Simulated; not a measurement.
# TiSi4Mo: what a guessed cell relaxes into, part 3 of 3

The task: take a trial cell of TiSi4Mo to zero force and stress.

DFT PBE, scalar-relativistic, plane waves, PAW.

## 6. Final relaxation

The end of the coarse run is made exact in the group found at a tolerance of 0.06 Å and reduced to its primitive cell.

The input, input.yaml:

```yaml
crystal:
  lattice:
    - [0.0, 4.1416603894, 4.278908076]
    - [2.3468517578, 0.0, 4.278908076]
    - [2.3468517578, 4.1416603894, 0.0]
  atoms:
    - { symbol: Ti, position: [0.75, 0.75, 0.75] }
    - { symbol: Si, position: [0.8412491431, 0.1587508569, 0.8412491431] }
    - { symbol: Si, position: [0.1587508569, 0.8412491431, 0.1587508569] }
    - { symbol: Si, position: [0.0979486265, 0.4020513735, 0.0979486265] }
    - { symbol: Si, position: [0.4020513735, 0.0979486265, 0.4020513735] }
    - { symbol: Mo, position: [0.5, 0.5, 0.5] }
basis:
  ecutwfc: 420
kpoints:
  mp_grid: { grid: [10, 10, 10] }
hamiltonian:
  xc: pbe
scf:
  occupations: { method: gaussian, width: 0.1 }
output:
  forces: true
  stress: true
  eigenvalues: true
relax:
  adjacent_minimum: "off"
  f_tol: 0.01
  max_steps: 80
  cell: { stress_tol: 0.05 }
```

The run is started by

```
$ dft run input.yaml --threads 1 --pin off --max-ram 2560MiB --backend cpu --events-out ev --progress --plain --runs-dir out
```

Output:

```text
Warning: RAYON_NUM_THREADS=1 ignored (pool sized by the plan → 1); use --threads N
Engine: dft, x86_64-unknown-linux-gnu
Pseudopotentials: kind: paw
Pseudopotential: Ti, paw, valence charge 12, recommended cutoff 420 eV (normal), Ti.paw
Pseudopotential: Si, paw, valence charge 4, recommended cutoff 420 eV (normal), Si.paw
Pseudopotential: Mo, paw, valence charge 14, recommended cutoff 420 eV (normal), Mo.paw
Functional definition: PBE
  parameter kappa = 0.804
  parameter beta = 0.06672455060314922
  exchange = pbe_x(kappa = kappa, mu = beta*pi^2/3)
  correlation = pbe_c(beta = beta)
Crystal: 6 atoms, lattice volume = 83.181 Å³
Basis set: ecut = 420 eV, 1617 PW (Γ), exchange–correlation on 80×72×64 points (8 copies of the dense FFT grid, shifted against one another)
Bands: 27, of which v1, the nominal top of the filled ones, is band 21 counted from 1 (20 counted from 0)
Symmetry: 4 space group operations
Space group: F222 (ITA 22), of the structure as read, at distance tolerance 4.4e-5 Å
k-points: 171 of 1000 (time reversal used)
Non-local potential: Ti, projectors of the file, l = 0: 3, l = 1: 2, l = 2: 3, l = 3: 1
Non-local potential: Si, projectors of the file, l = 0: 2, l = 1: 2, l = 2: 2
Non-local potential: Mo, projectors of the file, l = 0: 3, l = 1: 2, l = 2: 2, l = 3: 1
PAW form: soft (Blöchl's): semilocal exchange-correlation on the pseudo side does not see the compensation charge
PAW one-centre angular grid: Ti, 590 points (default); XC on 64 Gauss nodes
PAW one-centre angular grid: Si, 110 points (default); XC on 64 Gauss nodes
PAW one-centre angular grid: Mo, 590 points (default); XC on 64 Gauss nodes
Initial density: superposition of atomic densities (neutral atoms: chi_scale 0, normalization atom), corrected by the library's trained network
Initial wavefunctions: pseudopotential atomic-orbital guess
Functional: x = pbe(κ = 0.804, μ = 0.2195149727645171), c = pbe(β = 0.06672455060314922)
SCF iter   1: F=—  HF=-10001.971179 eV  |F-HF|=—  |Δ(HF+E_count)|=         —  Δρ=7.30e-3  dr2=4.72e-2  ethr=1.77e-3  ⟨swp⟩=6.1  Hψ=21195  notcnv=0
preconditioner: auto → Kerker (q_TF=auto, 2.435 Å⁻¹)  [metal: Δε(μ)=0.012 eV  Ē_g=6.681 eV  σ=0.100 eV  W_gap=0.07  n_scr=16 (ndim 8)  ℏωp=20.8 eV  f_vac=0.000  D(μ)=1.85/eV (n_scr^D=12)]
SCF iter   2: F=—  HF=-10001.967961 eV  |F-HF|=—  |Δ(HF+E_count)|=   3.22e-3  Δρ=3.67e-3  dr2=9.06e-3  ethr=1.12e-4  ⟨swp⟩=1.0  Hψ=5986  notcnv=0  defer=1
SCF iter   3: F=—  HF=-10001.967664 eV  |F-HF|=—  |Δ(HF+E_count)|=   2.97e-4  Δρ=6.78e-4  dr2=2.83e-4  ethr=2.16e-5  ⟨swp⟩=2.1  Hψ=5391  notcnv=0  defer=1
SCF iter   4: F=—  HF=-10001.967672 eV  |F-HF|=—  |Δ(HF+E_count)|=   7.84e-6  Δρ=9.90e-5  dr2=5.72e-6  ethr=6.74e-7  ⟨swp⟩=2.4  Hψ=6248  notcnv=0  defer=1
SCF iter   5: F=—  HF=-10001.967668 eV  |F-HF|=—  |Δ(HF+E_count)|=   3.10e-6  Δρ=2.05e-5  dr2=2.62e-7  ethr=1.36e-8  ⟨swp⟩=2.5  Hψ=7244  notcnv=0  defer=1
SCF iter   6: F=-10001.967668 eV  HF=-10001.967668 eV  |F-HF|=3.05e-9  |Δ(HF+E_count)|=   5.05e-9  Δρ=3.15e-6  dr2=8.52e-9  ethr=2.38e-10  ⟨swp⟩=8.4  Hψ=19416  notcnv=0
SCF 1 converged in 6 iterations: F = -10001.967668 eV  dr2 = 8.52e-9
relax step   1: F+E_penalty+E_count = -10001.96766846 eV  Δ(F+E_penalty+E_count) = +0.000e0 eV  max|allowed force component| = 6.325e-2 eV/Å  Δτ_max = 0.0000 Å  P = +0.107 GPa  Ω = 83.181 Å³  (6 SCF iters, dr2 threshold 1.00e-7 eV, accepted)
Crystal: 6 atoms, lattice volume = 83.208 Å³
Initial density: handed on by an earlier stage of this run
Initial wavefunctions: those handed on with the density
iter 1 solved again at ethr=1.44e-7 eV; its pass at ethr=3.10e-3 eV (dr2=6.05e-5 eV) is discarded
SCF iter   1: F=—  HF=-10001.968267 eV  |F-HF|=—  |Δ(HF+E_count)|=         —  Δρ=2.57e-4  dr2=6.61e-5  ethr=1.44e-7  ⟨swp⟩=2.0  Hψ=22921  notcnv=0
preconditioner: auto → Kerker (q_TF=auto, 2.434 Å⁻¹)  [metal: Δε(μ)=0.005 eV  Ē_g=6.695 eV  σ=0.100 eV  W_gap=0.03  n_scr=16 (ndim 8)  ℏωp=20.8 eV  f_vac=0.000  D(μ)=1.86/eV (n_scr^D=12)]
SCF iter   2: F=—  HF=-10001.968250 eV  |F-HF|=—  |Δ(HF+E_count)|=   1.61e-5  Δρ=1.31e-4  dr2=1.49e-5  ethr=1.44e-7  ⟨swp⟩=1.5  Hψ=4790  notcnv=0
SCF iter   3: F=—  HF=-10001.968247 eV  |F-HF|=—  |Δ(HF+E_count)|=   3.50e-6  Δρ=2.90e-5  dr2=9.31e-7  ethr=3.54e-8  ⟨swp⟩=2.4  Hψ=6561  notcnv=0
iter 4 did not close the SCF: its close was put off for the readings that it lacked (scf_convergence_deferred on its scf_iter line)
SCF iter   4: F=-10001.968247 eV  HF=-10001.968247 eV  |F-HF|=6.51e-9  |Δ(HF+E_count)|=   1.78e-7  Δρ=4.84e-6  dr2=1.57e-8  ethr=2.22e-9  ⟨swp⟩=2.2  Hψ=6191  notcnv=0
iter 5 did not close the SCF: its close was put off for the readings that it lacked (scf_convergence_deferred on its scf_iter line)
SCF iter   5: F=-10001.968247 eV  HF=-10001.968247 eV  |F-HF|=6.37e-11  |Δ(HF+E_count)|=   2.64e-9  Δρ=9.45e-7  dr2=5.04e-10  ethr=3.73e-11  ⟨swp⟩=2.3  Hψ=7073  notcnv=0
SCF iter   6: F=-10001.968247 eV  HF=-10001.968247 eV  |F-HF|=1.09e-11  |Δ(HF+E_count)|=  1.82e-11  Δρ=1.70e-7  dr2=2.48e-11  ethr=1.20e-12  ⟨swp⟩=1.0  Hψ=12416  notcnv=0
SCF 2 converged in 6 iterations: F = -10001.968247 eV  dr2 = 2.48e-11
relax step   2: F+E_penalty+E_count = -10001.96824675 eV  Δ(F+E_penalty+E_count) = -5.783e-4 eV  max|allowed force component| = 3.257e-2 eV/Å  Δτ_max = 0.0032 Å  P = +0.043 GPa  Ω = 83.208 Å³  energy of the carried Pulay correction = -5.706e-6 eV  (6 SCF iters, dr2 threshold 4.08e-7 eV, accepted)
Crystal: 6 atoms, lattice volume = 83.202 Å³
iter 1 solved again at ethr=1.08e-7 eV; its pass at ethr=3.10e-3 eV (dr2=4.52e-5 eV) is discarded
SCF iter   1: F=—  HF=-10001.968461 eV  |F-HF|=—  |Δ(HF+E_count)|=         —  Δρ=1.82e-4  dr2=5.06e-5  ethr=1.08e-7  ⟨swp⟩=2.0  Hψ=22912  notcnv=0
preconditioner: auto → Kerker (q_TF=auto, 2.435 Å⁻¹)  [metal: Δε(μ)=0.001 eV  Ē_g=6.696 eV  σ=0.100 eV  W_gap=0.01  n_scr=16 (ndim 8)  ℏωp=20.8 eV  f_vac=0.000  D(μ)=1.88/eV (n_scr^D=12)]
SCF iter   2: F=—  HF=-10001.968445 eV  |F-HF|=—  |Δ(HF+E_count)|=   1.55e-5  Δρ=9.89e-5  dr2=1.49e-5  ethr=1.08e-7  ⟨swp⟩=1.0  Hψ=4621  notcnv=0
SCF iter   3: F=—  HF=-10001.968440 eV  |F-HF|=—  |Δ(HF+E_count)|=   4.84e-6  Δρ=2.00e-5  dr2=5.89e-7  ethr=3.55e-8  ⟨swp⟩=2.1  Hψ=6298  notcnv=0
iter 4 did not close the SCF: its close was put off for the readings that it lacked (scf_convergence_deferred on its scf_iter line)
SCF iter   4: F=-10001.968440 eV  HF=-10001.968440 eV  |F-HF|=6.71e-9  |Δ(HF+E_count)|=   1.70e-7  Δρ=4.90e-6  dr2=1.82e-8  ethr=1.40e-9  ⟨swp⟩=2.0  Hψ=6389  notcnv=0
iter 5 did not close the SCF: its close was put off for the readings that it lacked (scf_convergence_deferred on its scf_iter line)
SCF iter   5: F=-10001.968440 eV  HF=-10001.968440 eV  |F-HF|=4.00e-10  |Δ(HF+E_count)|=   2.81e-9  Δρ=1.14e-6  dr2=9.04e-10  ethr=4.33e-11  ⟨swp⟩=2.0  Hψ=7136  notcnv=0
SCF iter   6: F=-10001.968440 eV  HF=-10001.968440 eV  |F-HF|=1.64e-11  |Δ(HF+E_count)|=  2.04e-10  Δρ=1.40e-7  dr2=2.31e-11  ethr=2.15e-12  ⟨swp⟩=1.0  Hψ=11918  notcnv=0
SCF 3 converged in 6 iterations: F = -10001.968440 eV  dr2 = 2.31e-11
relax step   3: F+E_penalty+E_count = -10001.96844012 eV  Δ(F+E_penalty+E_count) = -1.934e-4 eV  max|allowed force component| = 1.429e-2 eV/Å  Δτ_max = 0.0020 Å  P = +0.022 GPa  Ω = 83.202 Å³  energy of the carried Pulay correction = -4.327e-6 eV  (6 SCF iters, dr2 threshold 1.75e-7 eV, accepted)
Crystal: 6 atoms, lattice volume = 83.198 Å³
iter 1 solved again at ethr=1.08e-7 eV; its pass at ethr=3.10e-3 eV (dr2=4.52e-5 eV) is discarded
SCF iter   1: F=—  HF=-10001.968520 eV  |F-HF|=—  |Δ(HF+E_count)|=         —  Δρ=1.80e-4  dr2=5.02e-5  ethr=1.08e-7  ⟨swp⟩=2.0  Hψ=22929  notcnv=0
preconditioner: auto → Kerker (q_TF=auto, 2.435 Å⁻¹)  [metal: Δε(μ)=0.006 eV  Ē_g=6.696 eV  σ=0.100 eV  W_gap=0.03  n_scr=16 (ndim 8)  ℏωp=20.8 eV  f_vac=0.000  D(μ)=1.89/eV (n_scr^D=12)]
SCF iter   2: F=—  HF=-10001.968504 eV  |F-HF|=—  |Δ(HF+E_count)|=   1.55e-5  Δρ=9.78e-5  dr2=1.46e-5  ethr=1.08e-7  ⟨swp⟩=1.0  Hψ=4622  notcnv=0
SCF iter   3: F=—  HF=-10001.968499 eV  |F-HF|=—  |Δ(HF+E_count)|=   4.68e-6  Δρ=2.03e-5  dr2=6.12e-7  ethr=3.47e-8  ⟨swp⟩=2.1  Hψ=6329  notcnv=0
iter 4 did not close the SCF: its close was put off for the readings that it lacked (scf_convergence_deferred on its scf_iter line)
SCF iter   4: F=-10001.968499 eV  HF=-10001.968499 eV  |F-HF|=6.44e-9  |Δ(HF+E_count)|=   1.75e-7  Δρ=4.87e-6  dr2=1.76e-8  ethr=1.46e-9  ⟨swp⟩=2.0  Hψ=6373  notcnv=0
iter 5 did not close the SCF: its close was put off for the readings that it lacked (scf_convergence_deferred on its scf_iter line)
SCF iter   5: F=-10001.968499 eV  HF=-10001.968499 eV  |F-HF|=3.78e-10  |Δ(HF+E_count)|=   2.50e-9  Δρ=1.12e-6  dr2=8.63e-10  ethr=4.20e-11  ⟨swp⟩=2.0  Hψ=7216  notcnv=0
SCF iter   6: F=-10001.968499 eV  HF=-10001.968499 eV  |F-HF|=1.27e-11  |Δ(HF+E_count)|=  1.93e-10  Δρ=1.37e-7  dr2=2.16e-11  ethr=2.06e-12  ⟨swp⟩=1.8  Hψ=12302  notcnv=0
SCF 4 converged in 6 iterations: F = -10001.968499 eV  dr2 = 2.16e-11
relax step   4: F+E_penalty+E_count = -10001.96849923 eV  Δ(F+E_penalty+E_count) = -5.911e-5 eV  max|allowed force component| = 2.026e-3 eV/Å  Δτ_max = 0.0019 Å  P = -0.003 GPa  Ω = 83.198 Å³  energy of the carried Pulay correction = -3.512e-6 eV  (6 SCF iters, dr2 threshold 4.56e-8 eV, accepted)
Initial wavefunctions: pseudopotential atomic-orbital guess (no wavefunctions were taken with the density)
iter 1 solved again at ethr=1.83e-7 eV; its pass at ethr=3.10e-3 eV (dr2=7.67e-5 eV) is discarded
SCF iter   1: F=—  HF=-10001.968505 eV  |F-HF|=—  |Δ(HF+E_count)|=         —  Δρ=2.46e-5  dr2=1.05e-8  ethr=1.83e-7  ⟨swp⟩=3.0  Hψ=32763  notcnv=0
eigensolver tolerance schedule: the retry pair's looser diagonalisation over-reported the residual by 7299.91 of it (diagonalisation noise at 0.75 of the residual, at the tolerance the schedule requests for it); recorded, not acted on — ethr = c·dr2/N_el stays at c = 1.0e-1
preconditioner: auto → Kerker (q_TF=auto, 2.435 Å⁻¹)  [metal: Δε(μ)=0.005 eV  Ē_g=6.697 eV  σ=0.100 eV  W_gap=0.03  n_scr=16 (ndim 8)  ℏωp=20.8 eV  f_vac=0.000  D(μ)=1.89/eV (n_scr^D=12)]
SCF iter   2: F=—  HF=-10001.968503 eV  |F-HF|=—  |Δ(HF+E_count)|=   2.59e-6  Δρ=1.25e-5  dr2=2.71e-9  ethr=2.50e-11  ⟨swp⟩=2.2  Hψ=8156  notcnv=0
iter 3 did not close the SCF: its close was put off for the readings that it lacked (scf_convergence_deferred on its scf_iter line)
SCF iter   3: F=-10001.968503 eV  HF=-10001.968503 eV  |F-HF|=2.55e-11  |Δ(HF+E_count)|=   2.62e-7  Δρ=2.76e-7  dr2=3.59e-11  ethr=6.44e-12  ⟨swp⟩=1.0  Hψ=4617  notcnv=0
iter 4 did not close the SCF: its close was put off for the readings that it lacked (scf_convergence_deferred on its scf_iter line)
SCF iter   4: F=-10001.968503 eV  HF=-10001.968503 eV  |F-HF|=1.82e-12  |Δ(HF+E_count)|=  4.73e-11  Δρ=7.34e-8  dr2=3.26e-12  ethr=1.00e-12  ⟨swp⟩=1.0  Hψ=4617  notcnv=0
iter 5 did not close the SCF: its close was put off for the readings that it lacked (scf_convergence_deferred on its scf_iter line)
SCF iter   5: F=-10001.968503 eV  HF=-10001.968503 eV  |F-HF|=1.82e-12  |Δ(HF+E_count)|=    0.00e0  Δρ=2.96e-8  dr2=5.99e-13  ethr=1.00e-12  ⟨swp⟩=1.0  Hψ=4617  notcnv=0
iter 6 did not close the SCF: its close was put off for the readings that it lacked (scf_convergence_deferred on its scf_iter line)
SCF iter   6: F=-10001.968503 eV  HF=-10001.968503 eV  |F-HF|=0.00e0  |Δ(HF+E_count)|=    0.00e0  Δρ=5.31e-9  dr2=2.47e-14  ethr=1.00e-12  ⟨swp⟩=1.0  Hψ=4617  notcnv=0
SCF iter   7: F=-10001.968503 eV  HF=-10001.968503 eV  |F-HF|=1.82e-12  |Δ(HF+E_count)|=    0.00e0  Δρ=8.00e-10  dr2=3.89e-16  ethr=1.00e-12  ⟨swp⟩=1.0  Hψ=10031  notcnv=0
SCF 5 converged in 7 iterations: F = -10001.968503 eV  dr2 = 3.89e-16
relax step   5: F+E_penalty+E_count = -10001.96850288 eV  Δ(F+E_penalty+E_count) = -3.645e-6 eV  max|allowed force component| = 2.028e-3 eV/Å  Δτ_max = 0.0000 Å  P = -0.003 GPa  Ω = 83.198 Å³  stress off target by 2.46e-2 GPa  SCF on the basis re-selected at this cell (its energy is not comparable with the rows above)  (7 SCF iters)
basis re-selected at this cell: Δ(F+E_penalty+E_count) = -3.645e-6 eV, ΔP = +0.000 GPa vs the last step (what re-selecting the basis moved, of the pressure what is left beyond the Pulay correction that the steps carried, after the strain that the cell walked since its last selection, with what the two solves' SCF thresholds leave and, on support functions, any second-order correction that the steps lacked; it is no measure of the basis error at this ecutwfc). This SCF's stress stands 2.46e-2 GPa from its target on what of the cell is left free (relax.cell.stress_tol is 5.00e-2 GPa) and its largest allowed force component is 2.03e-3 eV/Å (relax.f_tol is 1.00e-2 eV/Å): within both
SCF converged after 7 iterations
Free energy (F): -10001.968503 eV
Harris-Foulkes:  -10001.968503 eV  (|F-HF|=1.82e-12)
Internal energy: -10001.959072 eV  (E = F + TS)
E sigma→0 (E₀):  -10001.963788 eV
Entropy (-TS):   -0.009430 eV (-1.572 meV/atom)
Fermi energy:    14.335288 eV
--- Per-component energies (eV) ---
  E_band       = -165.298155
  E_kinetic    = 889.554389
  E_local      = -2179.432975  (includes V_loc(G=0)·N_el)
  E_nonlocal   = 251.349975
  E_hartree    = 873.466218
  E_xc         = -509.507491
  E_vxc        = -548.628376  (∫ρ·V_xc dr)
  E_paw        = -6299.957427  (= ΣΔE_a)
  E_vpaw       = -325.073794  (= ΣTr[D̂ρ^β])
  E_aug_tail   = 0.000190  (compensation charges beyond the density's cutoff)
  E_ewald      = -3027.431952
  E_smearing   = -0.009430  (= −TS)
  E_closure    = 0.000000  (closes the sum)
  Σ components = -10001.968503   (vs F -10001.968503, Δ=0.00e0)
--- Forces (eV/Å), atoms counted from 1 ---
  atom   1  Ti     0.00000000     0.00000000     0.00000000
  atom   2  Si     0.00000000     0.00053171     0.00000000
  atom   3  Si     0.00000000    -0.00053171     0.00000000
  atom   4  Si     0.00000000     0.00202766    -0.00000000
  atom   5  Si    -0.00000000    -0.00202766     0.00000000
  atom   6  Mo     0.00000000     0.00000000     0.00000000
  max |Σ_I F_I| component: 3.47e-17 eV/Å
--- Stress (GPa, compression-positive) ---
        0.015607       0.000000       0.000000
        0.000000      -0.000801       0.000000
        0.000000       0.000000      -0.024569
  P = ⅓ Tr σ = -0.0033 GPa (-0.033 kbar)
--- Band table (eV; the first three rows and the last of 171) ---
  k-point 0: bands = ["-46.5660", "-42.2213", "-20.7543", "-20.7108", "-20.6913", "-18.5944", "-18.5943", "-18.4818", "1.0822", "6.7483", "7.8626", "8.1481", "8.1587", "9.7564", "9.8945", "10.9775", "11.3436", "11.4540", "11.7611", "12.4347", "12.5426", "15.4708", "17.0315", "17.0332", "17.1860", "17.2565", "17.5801"]
  k-point 1: bands = ["-46.5660", "-42.2213", "-20.7544", "-20.7109", "-20.6920", "-18.5948", "-18.5944", "-18.4822", "1.1934", "6.6457", "7.2871", "8.0337", "8.5509", "9.9025", "10.1160", "10.8191", "11.3662", "11.6190", "11.7412", "12.4123", "12.4628", "15.3638", "16.7740", "16.9022", "17.1498", "17.2726", "17.4220"]
  k-point 2: bands = ["-46.5659", "-42.2213", "-20.7547", "-20.7113", "-20.6937", "-18.5957", "-18.5946", "-18.4835", "1.5194", "6.3347", "6.5443", "7.9857", "8.7040", "9.8391", "10.4633", "10.7884", "11.5334", "11.6661", "12.0603", "12.3912", "12.5623", "15.0673", "16.3784", "16.5730", "16.7263", "16.8858", "17.4193"]
  k-point 170: bands = ["-46.5658", "-42.2212", "-20.7570", "-20.7093", "-20.6935", "-18.6020", "-18.5952", "-18.4815", "2.9428", "3.0771", "8.5472", "8.5526", "8.7529", "8.8107", "10.2295", "10.5514", "11.4633", "12.2296", "12.4666", "12.6821", "13.7673", "14.0941", "16.9305", "16.9596", "17.1578", "17.2204", "17.2737"]
--- Relaxed structure (4 steps of the walk, 4 accepted, 1 SCFs on fresh bases) ---
  F+E_penalty+E_count = -10001.96850288 eV   max|allowed force component| = 2.028e-3 eV/Å   (the final SCF, on the basis selected at the relaxed cell)
  cell:  # Å, volume = 83.1978 Å³
    - [0.0, 4.1433057863705995, 4.281036569501804]
    - [2.3452328463189867, 0.0, 4.281036569501804]
    - [2.3452328463189867, 4.1433057863705995, 0.0]
  atoms:
    - { symbol: Ti, position: [0.75, 0.7500000000000002, 0.7499999999999999] }
    - { symbol: Si, position: [0.8404706850902776, 0.15952931490972244, 0.8404706850902777] }
    - { symbol: Si, position: [0.15952931490972233, 0.8404706850902777, 0.15952931490972233] }
    - { symbol: Si, position: [0.09715180925455094, 0.402848190745449, 0.097151809254551] }
    - { symbol: Si, position: [0.402848190745449, 0.09715180925455094, 0.4028481907454491] }
    - { symbol: Mo, position: [0.5, 0.5, 0.5] }
```

Run time: 6.9 min. Hardware: 1 thread of Intel Xeon at 2.50GHz (Skylake/Cascade Lake), shared host; peak memory 0.63 GiB.

Step by step:

```csv
step,E - E(step 1) (eV/cell),largest force component (eV/Å),pressure (GPa),volume (Å³)
1,0.0000,0.0633,0.11,83.18
2,-0.0006,0.0326,0.04,83.21
3,-0.0008,0.0143,0.02,83.20
4,-0.0008,0.0020,0.00,83.20
5,-0.0008,0.0020,0.00,83.20
```

Step 1 is the start. Step 5 repeats the geometry before it on a plane-wave basis chosen anew for that cell, so its energy need not be comparable with the rows above.

Lengths and angles in the start's conventional setting:

|  | before | after | change |
| --- | --- | --- | --- |
| a (Å) | 4.694 | 4.690 | -0.1 % |
| b (Å) | 8.283 | 8.287 | 0.0 % |
| c (Å) | 8.558 | 8.562 | 0.0 % |
| volume (Å³/atom) | 13.86 | 13.87 | 0.0 % |
| shortest distance (Å) | 2.492 | 2.495 | +0.1 % |
| space group (0.01 Å) | F222 | F222 | same |

The run keeps the 4 symmetry operations of the start, so it could not have lowered the symmetry.

## 7. Results

The summary covers parts 1 to 3. Changes of volume or cell count from the first structure of part 1.

```
                              quantity                                                                      value
symmetry at the end (tolerance 0.05 Å)                                                  space group F222 (No. 22)
                     conventional cell  a = 4.690 Å, b = 8.287 Å, c = 8.562 Å, α = 90.00°, β = 90.00°, γ = 90.00°
                                volume                                                              13.87 Å³/atom
              energy over the elements                                                              -0.51 eV/atom
                       gap on the mesh                                                               none (metal)
```

The space group F222 (No. 22) is kept, and the volume per atom shrinks by 10.6 % from the first guess. It lies below the elements, which doesn't yet make it stable: competing phases were not computed in this session. No finished test with a distortion of lower symmetry is shown, so the end may be a saddle point. Other magnetic orders were not searched.
